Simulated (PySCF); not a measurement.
# C₂H₇F₂NSi: core binding energies at several levels of theory, part 3 of 3

PySCF 2.14.0. Atoms count from 0.

### 9 Core holes by ΔSCF: SCAN, X2C

The job: settings as JSON, then the geometry in Å.

```
{"job": {"kind": "xps", "basis": "def2-TZVP"}, "charge": 0, "multiplicity": 1}
N      1.795409    -0.054088     0.388697
Si     0.095143    -0.328459     0.572061
C     -0.682488     1.391569     0.727357
F     -0.089582     2.060189     1.788192
C     -0.599066    -1.167583    -0.980805
F     -1.965143    -1.333313    -0.822780
H      2.155343     0.775039     0.852969
H      2.451587    -0.819901     0.498425
H     -0.305886    -1.152349     1.757046
H     -1.771672     1.333965     0.895393
H     -0.521372     1.979583    -0.194442
H     -0.410412    -0.548147    -1.876390
H     -0.135320    -2.152808    -1.169214
```

Method: delta-SCF UKS SCAN, def2-TZVP on the ionised atom, pcseg-1 elsewhere, spin-free X2C.

Log:

```text
ground state, core basis on atom 0 (N), 140 functions
  cycle   1  E = -624.88660571  |g| = 6.96e-01
  cycle   2  E = -624.74497980  |g| = 1.12e+00
  cycle   3  E = -624.97552454  |g| = 1.02e-01
  cycle   4  E = -624.97777042  |g| = 3.90e-02
  cycle   5  E = -624.97814912  |g| = 7.09e-03
  cycle   6  E = -624.97815651  |g| = 4.23e-03
  cycle   7  E = -624.97815920  |g| = 8.12e-04
  cycle   8  E = -624.97815732  |g| = 2.09e-04
  E(ground) = -625.00994330 Eh
hole in N 1s of atom 0
  cycle   1  E = -609.40334837  |g| = 1.80e+00
  cycle   2  E = -608.91089945  |g| = 1.79e+00
  cycle   3  E = -610.00691498  |g| = 4.36e-01
  cycle   4  E = -610.06159675  |g| = 2.17e-01
  cycle   5  E = -610.07713227  |g| = 5.34e-02
  cycle   6  E = -610.07800186  |g| = 1.69e-02
  cycle   7  E = -610.07814402  |g| = 3.35e-03
  cycle   8  E = -610.07815002  |g| = 1.44e-03
  cycle   9  E = -610.07815111  |g| = 8.42e-04
  cycle  10  E = -610.07815197  |g| = 3.23e-04
  E(ion) = -610.10891850 Eh   <S^2> = 0.7634   hole on atom = 1.000   binding energy = 405.478 eV
ground state, core basis on atom 1 (Si), 142 functions
  cycle   1  E = -624.99957738  |g| = 4.75e-02
  cycle   2  E = -624.99945706  |g| = 4.93e-02
  cycle   3  E = -624.99985989  |g| = 1.52e-02
  cycle   4  E = -624.99989907  |g| = 2.13e-03
  cycle   5  E = -624.99989927  |g| = 5.43e-04
  cycle   6  E = -624.99989943  |g| = 1.58e-04
  E(ground) = -624.99229834 Eh
hole in Si 1s of atom 1
  cycle   1  E = -556.05060792  |g| = 2.95e+00
  cycle   2  E = -556.07580034  |g| = 1.76e+00
  cycle   3  E = -556.67080893  |g| = 7.59e-01
  cycle   4  E = -556.96409933  |g| = 2.40e-01
  cycle   5  E = -556.97863492  |g| = 1.13e-01
  cycle   6  E = -556.98420064  |g| = 1.60e-02
  cycle   7  E = -556.98429944  |g| = 7.85e-03
  cycle   8  E = -556.98432545  |g| = 2.95e-03
  cycle   9  E = -556.98432943  |g| = 8.44e-04
  cycle  10  E = -556.98433001  |g| = 2.23e-04
  E(ion) = -556.98536558 Eh   <S^2> = 0.7520   hole on atom = 1.000   binding energy = 1850.563 eV
hole in Si 2p of atom 1
  cycle   1  E = -620.72552602  |g| = 1.19e+00
  cycle   2  E = -620.54926208  |g| = 1.09e+00
  cycle   3  E = -620.97375722  |g| = 3.79e-01
  cycle   4  E = -621.03566462  |g| = 1.22e-01
  cycle   5  E = -621.04022295  |g| = 4.21e-02
  cycle   6  E = -621.04102235  |g| = 1.10e-02
  cycle   7  E = -621.04107964  |g| = 2.88e-03
  cycle   8  E = -621.04108282  |g| = 1.59e-03
  cycle   9  E = -621.04108346  |g| = 2.94e-04
  E(ion) = -621.04607281 Eh   <S^2> = 0.7515   hole on atom = 1.003   binding energy = 107.382 eV
  2p3/2 = 107.163 eV   2p1/2 = 107.774 eV
ground state, core basis on atom 2 (C), 140 functions
  cycle   1  E = -624.96910697  |g| = 3.08e-02
  cycle   2  E = -624.96906821  |g| = 3.40e-02
  cycle   3  E = -624.96930742  |g| = 8.04e-03
  cycle   4  E = -624.96931569  |g| = 2.67e-03
  cycle   5  E = -624.96931674  |g| = 5.17e-04
  cycle   6  E = -624.96931580  |g| = 1.74e-04
  E(ground) = -625.00227053 Eh
hole in C 1s of atom 2
  cycle   1  E = -613.66308017  |g| = 1.46e+00
  cycle   2  E = -610.95238703  |g| = 2.31e+00
  cycle   3  E = -613.74051088  |g| = 1.04e+00
  cycle   4  E = -614.11802118  |g| = 4.50e-01
  cycle   5  E = -614.19320209  |g| = 1.81e-01
  cycle   6  E = -614.20138505  |g| = 8.60e-02
  cycle   7  E = -614.20457151  |g| = 1.40e-02
  cycle   8  E = -614.20466505  |g| = 6.36e-03
  cycle   9  E = -614.20468880  |g| = 2.04e-03
  cycle  10  E = -614.20469148  |g| = 1.14e-03
  cycle  11  E = -614.20469267  |g| = 6.25e-04
  cycle  12  E = -614.20469215  |g| = 2.82e-04
  E(ion) = -614.23807056 Eh   <S^2> = 0.7707   hole on atom = 1.000   binding energy = 292.909 eV
ground state, core basis on atom 3 (F), 140 functions
  cycle   1  E = -625.00544355  |g| = 5.54e-02
  cycle   2  E = -625.00488226  |g| = 7.81e-02
  cycle   3  E = -625.00573097  |g| = 1.18e-02
  cycle   4  E = -625.00574929  |g| = 4.35e-03
  cycle   5  E = -625.00575353  |g| = 2.87e-04
  E(ground) = -625.04073140 Eh
hole in F 1s of atom 3
  cycle   1  E = -598.66604098  |g| = 2.46e+00
  cycle   2  E = -597.30111523  |g| = 2.27e+00
  cycle   3  E = -598.86440931  |g| = 1.10e+00
  cycle   4  E = -599.50231624  |g| = 2.83e-01
  cycle   5  E = -599.52211710  |g| = 1.21e-01
  cycle   6  E = -599.52654571  |g| = 5.87e-02
  cycle   7  E = -599.52815331  |g| = 6.52e-03
  cycle   8  E = -599.52817388  |g| = 2.69e-03
  cycle   9  E = -599.52817932  |g| = 4.68e-04
  E(ion) = -599.56903862 Eh   <S^2> = 0.7565   hole on atom = 1.000   binding energy = 693.120 eV
```

It took 48 s on 1 thread of Arm Neoverse N1, shared host; peak memory 0.46 GiB.

Binding energies by hole, beside the orbital energy of the ground state; the difference holds orbital relaxation and, for a density functional, its self-interaction error:

| hole | stands for | environment | ΔSCF (eV; 2p as the shell's mean) | −ε (eV) | ⟨S²⟩ |
| --- | --- | --- | --- | --- | --- |
| N1s on N0 | N0 | nitrogen bonded to Si, 2 H | 405.48 | 385.6 | 0.763 |
| Si1s on Si1 | Si1 | silicon bonded to 2 C, N, H | 1850.56 | 1794.4 | 0.752 |
| Si2p on Si1 | Si1 | silicon bonded to 2 C, N, H | 107.37 | 96.4 | 0.752 |
| C1s on C2 | C2, C4 | sp3 CH2 bonded to F and Si | 292.91 | 275.3 | 0.771 |
| F1s on F3 | F3, F5 | fluorine on an sp3 carbon | 693.12 | 666.4 | 0.756 |

Each hole run stands for the others of its class of like atoms.

With the spin-orbit splitting: Si1 2p3/2 107.16, 2p1/2 107.77 eV. The table gives each 2p level as the mean over the whole 2p shell (two parts 2p3/2, one part 2p1/2), which differs a little from the single hole in the log.

### 10 X-ray photoelectron lines: SCAN, non-relativistic

Same as in step 9 but for these lines:

```diff
@@ -1,2 +1,2 @@
-{"job": {"kind": "xps", "basis": "def2-TZVP"}, "charge": 0, "multiplicity": 1}
+{"job": {"kind": "xps", "x2c": false}, "charge": 0, "multiplicity": 1}
 N      1.795409    -0.054088     0.388697
```

Level: delta-SCF UKS SCAN, pcX-2 on the ionised atom, pcseg-1 elsewhere, non-relativistic.

Log:

```text
ground state, core basis on atom 0 (N), 154 functions
  cycle   1  E = -624.11620956  |g| = 6.89e-01
  cycle   2  E = -623.97946922  |g| = 1.10e+00
  cycle   3  E = -624.20285780  |g| = 1.03e-01
  cycle   4  E = -624.20502351  |g| = 4.14e-02
  cycle   5  E = -624.20544459  |g| = 7.65e-03
  cycle   6  E = -624.20545068  |g| = 4.73e-03
  cycle   7  E = -624.20545722  |g| = 1.52e-03
  cycle   8  E = -624.20545489  |g| = 2.06e-04
  E(ground) = -624.23690489 Eh
hole in N 1s of atom 0
  cycle   1  E = -608.63695392  |g| = 1.85e+00
  cycle   2  E = -608.10039378  |g| = 1.99e+00
  cycle   3  E = -609.28473013  |g| = 3.76e-01
  cycle   4  E = -609.31572824  |g| = 2.21e-01
  cycle   5  E = -609.33196487  |g| = 5.47e-02
  cycle   6  E = -609.33279609  |g| = 1.95e-02
  cycle   7  E = -609.33297770  |g| = 4.06e-03
  cycle   8  E = -609.33298717  |g| = 1.48e-03
  cycle   9  E = -609.33298757  |g| = 9.04e-04
  cycle  10  E = -609.33298753  |g| = 4.00e-04
  E(ion) = -609.36363062 Eh   <S^2> = 0.7644   hole on atom = 1.000   binding energy = 404.722 eV
ground state, core basis on atom 1 (Si), 165 functions
  cycle   1  E = -624.23408249  |g| = 2.76e-02
  cycle   2  E = -624.23406779  |g| = 2.14e-02
  cycle   3  E = -624.23414309  |g| = 1.05e-02
  cycle   4  E = -624.23416192  |g| = 3.59e-03
  cycle   5  E = -624.23416748  |g| = 3.38e-04
  E(ground) = -624.22715053 Eh
hole in Si 1s of atom 1
  cycle   1  E = -555.47088495  |g| = 4.32e+00
  cycle   2  E = -555.50993660  |g| = 2.18e+00
  cycle   3  E = -556.10627551  |g| = 8.93e-01
  cycle   4  E = -556.47174895  |g| = 3.63e-01
  cycle   5  E = -556.51118927  |g| = 1.44e-01
  cycle   6  E = -556.51945516  |g| = 2.74e-02
  cycle   7  E = -556.51966853  |g| = 1.57e-02
  cycle   8  E = -556.51978297  |g| = 4.56e-03
  cycle   9  E = -556.51978892  |g| = 2.14e-03
  cycle  10  E = -556.51979143  |g| = 2.66e-04
  E(ion) = -556.52033204 Eh   <S^2> = 0.7523   hole on atom = 1.000   binding energy = 1842.396 eV
hole in Si 2p of atom 1
  cycle   1  E = -619.96179474  |g| = 1.24e+00
  cycle   2  E = -619.78143742  |g| = 1.17e+00
  cycle   3  E = -620.22339360  |g| = 3.61e-01
  cycle   4  E = -620.27706010  |g| = 1.30e-01
  cycle   5  E = -620.28177952  |g| = 4.90e-02
  cycle   6  E = -620.28285452  |g| = 1.17e-02
  cycle   7  E = -620.28291008  |g| = 4.97e-03
  cycle   8  E = -620.28292022  |g| = 1.85e-03
  cycle   9  E = -620.28292165  |g| = 3.41e-04
  E(ion) = -620.28783348 Eh   <S^2> = 0.7518   hole on atom = 1.003   binding energy = 107.194 eV
  2p3/2 = 106.974 eV   2p1/2 = 107.590 eV
ground state, core basis on atom 2 (C), 154 functions
  cycle   1  E = -624.19525970  |g| = 4.61e-02
  cycle   2  E = -624.19525163  |g| = 2.88e-02
  cycle   3  E = -624.19539493  |g| = 1.64e-02
  cycle   4  E = -624.19544287  |g| = 5.04e-03
  cycle   5  E = -624.19544747  |g| = 8.76e-04
  cycle   6  E = -624.19544756  |g| = 2.14e-04
  E(ground) = -624.22820603 Eh
hole in C 1s of atom 2
  cycle   1  E = -612.89122224  |g| = 1.50e+00
  cycle   2  E = -610.09275466  |g| = 2.50e+00
  cycle   3  E = -613.04364909  |g| = 9.80e-01
  cycle   4  E = -613.37725448  |g| = 4.29e-01
  cycle   5  E = -613.43984324  |g| = 1.65e-01
  cycle   6  E = -613.44649678  |g| = 7.44e-02
  cycle   7  E = -613.44879709  |g| = 1.39e-02
  cycle   8  E = -613.44888202  |g| = 6.55e-03
  cycle   9  E = -613.44890629  |g| = 2.01e-03
  cycle  10  E = -613.44890981  |g| = 1.04e-03
  cycle  11  E = -613.44891072  |g| = 5.18e-04
  cycle  12  E = -613.44891095  |g| = 3.35e-04
  E(ion) = -613.48235670 Eh   <S^2> = 0.7719   hole on atom = 1.000   binding energy = 292.409 eV
ground state, core basis on atom 3 (F), 154 functions
  cycle   1  E = -624.23317409  |g| = 5.95e-02
  cycle   2  E = -624.23301933  |g| = 4.21e-02
  cycle   3  E = -624.23314733  |g| = 3.16e-02
  cycle   4  E = -624.23327720  |g| = 3.53e-03
  cycle   5  E = -624.23327937  |g| = 5.25e-04
  cycle   6  E = -624.23328069  |g| = 1.14e-04
  E(ground) = -624.26863602 Eh
hole in F 1s of atom 3
  cycle   1  E = -597.91827202  |g| = 2.57e+00
  cycle   2  E = -596.51501506  |g| = 2.53e+00
  cycle   3  E = -598.21274389  |g| = 1.04e+00
  cycle   4  E = -598.77725210  |g| = 2.95e-01
  cycle   5  E = -598.80064537  |g| = 1.12e-01
  cycle   6  E = -598.80419070  |g| = 5.68e-02
  cycle   7  E = -598.80570321  |g| = 5.82e-03
  cycle   8  E = -598.80571671  |g| = 3.01e-03
  cycle   9  E = -598.80572160  |g| = 4.93e-04
  E(ion) = -598.84678630 Eh   <S^2> = 0.7572   hole on atom = 1.000   binding energy = 691.764 eV
```

Wall time 50 s (1 thread of Arm Neoverse N1, shared host); peak memory 0.55 GiB.

The holes in one table. −ε is the ground-state orbital energy:

| hole | stands for | environment | ΔSCF (eV; 2p as the shell's mean) | −ε (eV) | ⟨S²⟩ |
| --- | --- | --- | --- | --- | --- |
| N1s on N0 | N0 | nitrogen bonded to Si, 2 H | 404.72 | 385.5 | 0.764 |
| Si1s on Si1 | Si1 | silicon bonded to 2 C, N, H | 1842.40 | 1789.3 | 0.752 |
| Si2p on Si1 | Si1 | silicon bonded to 2 C, N, H | 107.18 | 96.4 | 0.752 |
| C1s on C2 | C2, C4 | sp3 CH2 bonded to F and Si | 292.41 | 275.3 | 0.772 |
| F1s on F3 | F3, F5 | fluorine on an sp3 carbon | 691.76 | 665.7 | 0.757 |

Each hole run stands for the others of its class of like atoms.

With the spin-orbit splitting: Si1 2p3/2 106.97, 2p1/2 107.59 eV. The table gives each 2p level as the mean over the whole 2p shell (two parts 2p3/2, one part 2p1/2), which differs a little from the single hole in the log.

### 11 What came out

The summary covers parts 1 to 3.

| quantity | value |
| --- | --- |
| point group | C1 |
| rotational constants (main isotopes) | 3.94, 1.72, 1.29 GHz |
| N1s binding energies, SCAN/pcX-2 | N0 404.93 eV |
| Si1s binding energies, SCAN/pcX-2 | Si1 1846.74 eV |
| Si2p binding energies, SCAN/pcX-2 | Si1 107.13 eV |
| C1s binding energies, SCAN/pcX-2 | C2 292.51 eV |
| F1s binding energies, SCAN/pcX-2 | F3 692.41 eV |
| N1s binding energies, B3LYP/pcX-2 | N0 404.85 eV |
| Si1s binding energies, B3LYP/pcX-2 | Si1 1845.45 eV |
| Si2p binding energies, B3LYP/pcX-2 | Si1 107.15 eV |
| C1s binding energies, B3LYP/pcX-2 | C2 292.55 eV |
| F1s binding energies, B3LYP/pcX-2 | F3 692.09 eV |
| N1s binding energies, PBE0/pcX-2 | N0 404.37 eV |
| Si1s binding energies, PBE0/pcX-2 | Si1 1844.58 eV |
| Si2p binding energies, PBE0/pcX-2 | Si1 106.79 eV |
| C1s binding energies, PBE0/pcX-2 | C2 292.02 eV |
| F1s binding energies, PBE0/pcX-2 | F3 691.51 eV |
| N1s binding energies, PBE/pcX-2 | N0 403.99 eV |
| Si1s binding energies, PBE/pcX-2 | Si1 1843.34 eV |
| Si2p binding energies, PBE/pcX-2 | Si1 106.38 eV |
| C1s binding energies, PBE/pcX-2 | C2 291.54 eV |
| F1s binding energies, PBE/pcX-2 | F3 691.27 eV |
| N1s binding energies, HF/pcX-2 | N0 404.63 eV |
| Si1s binding energies, HF/pcX-2 | Si1 1847.81 eV |
| Si2p binding energies, HF/pcX-2 | Si1 106.75 eV |
| C1s binding energies, HF/pcX-2 | C2 292.54 eV |
| F1s binding energies, HF/pcX-2 | F3 691.44 eV |
| N1s binding energies, SCAN/pcX-1 | N0 404.95 eV |
| Si1s binding energies, SCAN/pcX-1 | Si1 1846.86 eV |
| Si2p binding energies, SCAN/pcX-1 | Si1 107.36 eV |
| C1s binding energies, SCAN/pcX-1 | C2 292.51 eV |
| F1s binding energies, SCAN/pcX-1 | F3 692.47 eV |
| N1s binding energies, SCAN/def2-TZVP | N0 405.48 eV |
| Si1s binding energies, SCAN/def2-TZVP | Si1 1850.56 eV |
| Si2p binding energies, SCAN/def2-TZVP | Si1 107.37 eV |
| C1s binding energies, SCAN/def2-TZVP | C2 292.91 eV |
| F1s binding energies, SCAN/def2-TZVP | F3 693.12 eV |
| N1s binding energies, SCAN/pcX-2, non-relativistic | N0 404.72 eV |
| Si1s binding energies, SCAN/pcX-2, non-relativistic | Si1 1842.40 eV |
| Si2p binding energies, SCAN/pcX-2, non-relativistic | Si1 107.18 eV |
| C1s binding energies, SCAN/pcX-2, non-relativistic | C2 292.41 eV |
| F1s binding energies, SCAN/pcX-2, non-relativistic | F3 691.76 eV |

Single values in the summary come from the first sound run of each kind (SCAN/pcX-2), which need not be the best level. The start of the PBE0/def2-SVP relaxation was shaken at random by about 0.01 Å, so part of the energy gained, and of the first lengths quoted, undoes that. The optimisation took 14 steps and gained 0.168 eV; among the close pairs (by a distance rule), C4–H12 changed most, from 1.066 to 1.105 Å. No frequency check was run at this level, so the end point may be a saddle.
